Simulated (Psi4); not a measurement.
# BP86/def2-TZVPPD (density fitting, core potential, sweep point 5) run of CH5Sb (SMILES [H][Sb]([H])[CH3])

What is the vertical electron affinity of CH5Sb at BP86/def2-TZVPPD (density fitting, core potential, sweep point 5)? 

The results are computed with Psi4 1.11.

## 1. The molecule

The species is CH5Sb (7 atoms), typed as a singlet with charge 0. SMILES: `[H][Sb]([H])[CH3]`. Geometry: a GFN2-xTB relaxation, a rough one for these elements and not checked as a minimum.

Bond lengths: Sb1–C4 2.158 Å, Sb1–H2 1.697 Å, Sb1–H3 1.697 Å, C4–H5 1.084 Å, C4–H6 1.084 Å, C4–H7 1.084 Å. Angles: Sb1–C4–H5 109.6°, Sb1–C4–H6 110.3°, Sb1–C4–H7 109.6°, H2–Sb1–C4 92.2°, H3–Sb1–C4 92.2°, H5–C4–H6 109.3°, H5–C4–H7 108.7°, H6–C4–H7 109.3°, H2–Sb1–H3 88.5°.

## 2. A single-point energy at BP86/def2-TZVPPD (density fitting, core potential, sweep point 5)

ch5sb.py reads:

```python
import psi4

psi4.set_memory('1600 MB')
psi4.set_num_threads(1)
psi4.core.set_output_file('psi4.out', False)

molecule = psi4.geometry("""
0 1
Sb     0.91024328     1.61675519     1.92442150
H      3.52802419     1.62433299     0.07167731
H     -0.34451597     3.87059374     0.01848152
C     -0.80250999    -1.38983687    -0.23517642
H      0.12071570    -3.16410073     0.20718957
H     -0.62602847    -1.01586007    -2.24057268
H     -2.78592874    -1.54188424     0.25397919
units au
symmetry c1
""")

options = {'basis': 'def2-TZVPPD', 'puream': True, 'scf_type': 'df', 'dft_radial_points': 99, 'dft_spherical_points': 590}
psi4.set_options(options)

e_tot = psi4.energy('BP86', molecule=molecule)
print(f'total energy {e_tot:.8f} hartree = {e_tot * 27.211386:.5f} eV')
for k, v in sorted(psi4.core.scalar_variables().items()):
    print(f'{k:45s} {v:18.10f}')
```

Launch:

```sh
$ python ch5sb.py
```

psi4.out:

```text
=> Loading Basis Set <=

    Name: DEF2-TZVPPD
    Role: ORBITAL
    Keyword: BASIS

    !!!  WARNING: ECP capability is in beta. Please check occupations closely.  !!!

         ---------------------------------------------------------
                                   SCF
                              RKS Reference
                        1 Threads,   1525 MiB Core
         ---------------------------------------------------------

  ==> Geometry <==

    Molecular point group: c1
    Full point group: C1

    Geometry (in Bohr), charge = 0, multiplicity = 1:

[... 94 lines left out ...]
    Weights Tolerance      =       1.00E-15
[... 57 lines left out ...]
   @DF-RKS iter   1:  -280.74673554957434   -8.88175e-01   6.97769e-03 DIIS/ADIIS
[... 2 lines left out ...]
   @DF-RKS iter   4:  -281.47503809562596   -3.48544e-02   1.13381e-03 DIIS/ADIIS
[... 2 lines left out ...]
   @DF-RKS iter   7:  -281.49367548679106   -1.04124e-04   1.61900e-05 DIIS
[... 2 lines left out ...]
  Energy and wave function converged.
[... 36 lines left out ...]
    Nuclear Repulsion Energy =             74.7519635205972008
[... 2 lines left out ...]
    DFT Exchange-Correlation Energy =     -26.7801284824220112
[... 2 lines left out ...]
    Total Energy =                       -281.4936788552195139
[... 1 line left out ...]
Computation Completed

Properties will be evaluated at   0.000000,   0.000000,   0.000000 [a0]

Properties computed using the SCF density matrix

 Multipole Moments:

 ------------------------------------------------------------------------------------
     Multipole            Electronic (a.u.)      Nuclear  (a.u.)        Total (a.u.)
 ------------------------------------------------------------------------------------

 L = 1.  Multiply by 2.5417464519 to convert [e a0] to [Debye]
 Dipole X            :          8.5706972           -8.7122646           -0.1415674
 Dipole Y            :         15.1487923          -15.3930765           -0.2442842
 Dipole Z            :         15.0520415          -15.0715766           -0.0195351
 Magnitude           :                                                    0.2830154

 ------------------------------------------------------------------------------------

	total time  =         25 seconds =       0.42 minutes
```

Standard output:

```text
total energy -281.49367886 hartree = -7659.83315 eV
CURRENT ENERGY                                   -281.4936788552
CURRENT REFERENCE ENERGY                         -281.4936788552
DD SOLVATION ENERGY                                 0.0000000000
DFT FUNCTIONAL TOTAL ENERGY                      -281.4936788552
DFT TOTAL ENERGY                                 -281.4936788552
DFT VV10 ENERGY                                     0.0000000000
DFT XC ENERGY                                     -26.7801284824
GRID ELECTRONS ALPHA                               16.9999993604
GRID ELECTRONS BETA                                16.9999993604
GRID ELECTRONS TOTAL                               33.9999987207
NUCLEAR REPULSION ENERGY                           74.7519635206
ONE-ELECTRON ENERGY                              -622.9745071152
PCM POLARIZATION ENERGY                             0.0000000000
PE ENERGY                                           0.0000000000
SCF ITERATION ENERGY                             -281.4936788552
SCF ITERATIONS                                      9.0000000000
SCF TOTAL ENERGY                                 -281.4936788552
TWO-ELECTRON ENERGY                               293.5089932218
XC GRID RADIAL POINTS                              99.0000000000
XC GRID SPHERICAL POINTS                          590.0000000000
XC GRID TOTAL POINTS                           390552.0000000000
```

It took 26 s on 1 thread of Intel Xeon Platinum 8488C (Sapphire Rapids), shared host; peak memory 1.2 GiB.

## 3. The doublet anion, same level

calc.py reads:

```python
import psi4

psi4.set_memory(1600000000)
psi4.set_num_threads(1)
psi4.set_output_file('output.dat', False)

mol = psi4.geometry("""
-1 2
Sb     0.91024328     1.61675519     1.92442150
H      3.52802419     1.62433299     0.07167731
H     -0.34451597     3.87059374     0.01848152
C     -0.80250999    -1.38983687    -0.23517642
H      0.12071570    -3.16410073     0.20718957
H     -0.62602847    -1.01586007    -2.24057268
H     -2.78592874    -1.54188424     0.25397919
units bohr
symmetry c1
""")

psi4.set_options({
    'basis': 'def2-TZVPPD',
    'reference': 'uks',
    'puream': True,
    'scf_type': 'df',
    'dft_radial_points': 99,
    'dft_spherical_points': 590,
    'maxiter': 150,
})

result, w = psi4.energy('bp86', return_wfn=True)
print('E =', round(result, 9))
```

Launch:

```sh
$ python calc.py
```

output.dat:

```text
Psi4 1.11 release

   => Loading Basis Set <=

    Name: DEF2-TZVPPD
    Role: ORBITAL
    Keyword: BASIS

    !!!  WARNING: ECP capability is in beta. Please check occupations closely.  !!!

         ---------------------------------------------------------
                                   SCF
                              UKS Reference
                        1 Threads,   1525 MiB Core
         ---------------------------------------------------------

  ==> Geometry <==

    Molecular point group: c1
    Full point group: C1

    Geometry (in Bohr), charge = -1, multiplicity = 2:

[... 94 lines left out ...]
    Weights Tolerance      =       1.00E-15
[... 58 lines left out ...]
   @DF-UKS iter   2:  -277.11227245941257    3.15071e+00   1.33834e-02 ADIIS/DIIS
[... 3 lines left out ...]
   @DF-UKS iter   6:  -281.46666054278825   -3.14975e-03   1.75487e-04 ADIIS/DIIS
[... 3 lines left out ...]
   @DF-UKS iter  10:  -281.46727856204888   -5.37794e-07   1.45362e-06 DIIS
[... 11 lines left out ...]
   @S^2 Expected:                7.500000000E-01
[... 42 lines left out ...]
    Final Occupation by Irrep:
[... 12 lines left out ...]
    Two-Electron Energy =                 299.5546439932329008
[... 3 lines left out ...]
    Total Energy =                       -281.4672787253551860
[... 1 line left out ...]
  UHF NO Occupations:
  HONO-2 :   16  A 1.9998740
  HONO-1 :   17  A 1.9997461
  HONO-0 :   18  A 1.0000000
  LUNO+0 :   19  A 0.0002539
  LUNO+1 :   20  A 0.0001260
  LUNO+2 :   21  A 0.0000601
  LUNO+3 :   22  A 0.0000251

Computation Completed

Properties will be evaluated at   0.000000,   0.000000,   0.000000 [a0]

Properties computed using the SCF density matrix

 Multipole Moments:

 ------------------------------------------------------------------------------------
     Multipole            Electronic (a.u.)      Nuclear  (a.u.)        Total (a.u.)
 ------------------------------------------------------------------------------------

 L = 1.  Multiply by 2.5417464519 to convert [e a0] to [Debye]
 Dipole X            :          9.3861283           -8.7122646            0.6738638
 Dipole Y            :         16.5870401          -15.3930765            1.1939637
 Dipole Z            :         16.1286202          -15.0715766            1.0570436
 Magnitude           :                                                    1.7311796

 ------------------------------------------------------------------------------------

	total time  =         41 seconds =       0.68 minutes
```

Standard output:

```text
E = -281.467278725
```

It took 42 s on 1 thread of Intel Xeon Platinum 8488C (Sapphire Rapids), shared host; peak memory 1.2 GiB.

## 4. Summary of results

Level: BP86/def2-TZVPPD (density fitting, core potential, sweep point 5).

```
                                         quantity          value
                      singlet CH5Sb: total energy  -281.49368 Eh
                     singlet CH5Sb: dipole moment         0.72 D
                       singlet CH5Sb: HOMO energy       -6.25 eV
                       singlet CH5Sb: LUMO energy       -1.13 eV
                     singlet CH5Sb: HOMO–LUMO gap        5.12 eV
                      doublet anion: total energy  -281.46728 Eh
doublet anion: HOMO energy (highest over α and β)        2.45 eV
 doublet anion: LUMO energy (lowest over α and β)        2.92 eV
                              doublet anion: ⟨S²⟩          0.751
vertical electron affinity (to the doublet anion)      -0.718 eV
```

The anion lies 0.72 eV (16.6 kcal/mol) above the neutral: the electron isn't bound at this level, and such a value depends on the basis. The HOMO of this anion lies above zero, so its frontier levels hang on the basis. The HOMO (doublet anion) lies at positive energy, 2.45 eV, as semi-local functionals often give for anions: either the electron is unbound or self-interaction and a compact basis push the level up; values depend on the basis.
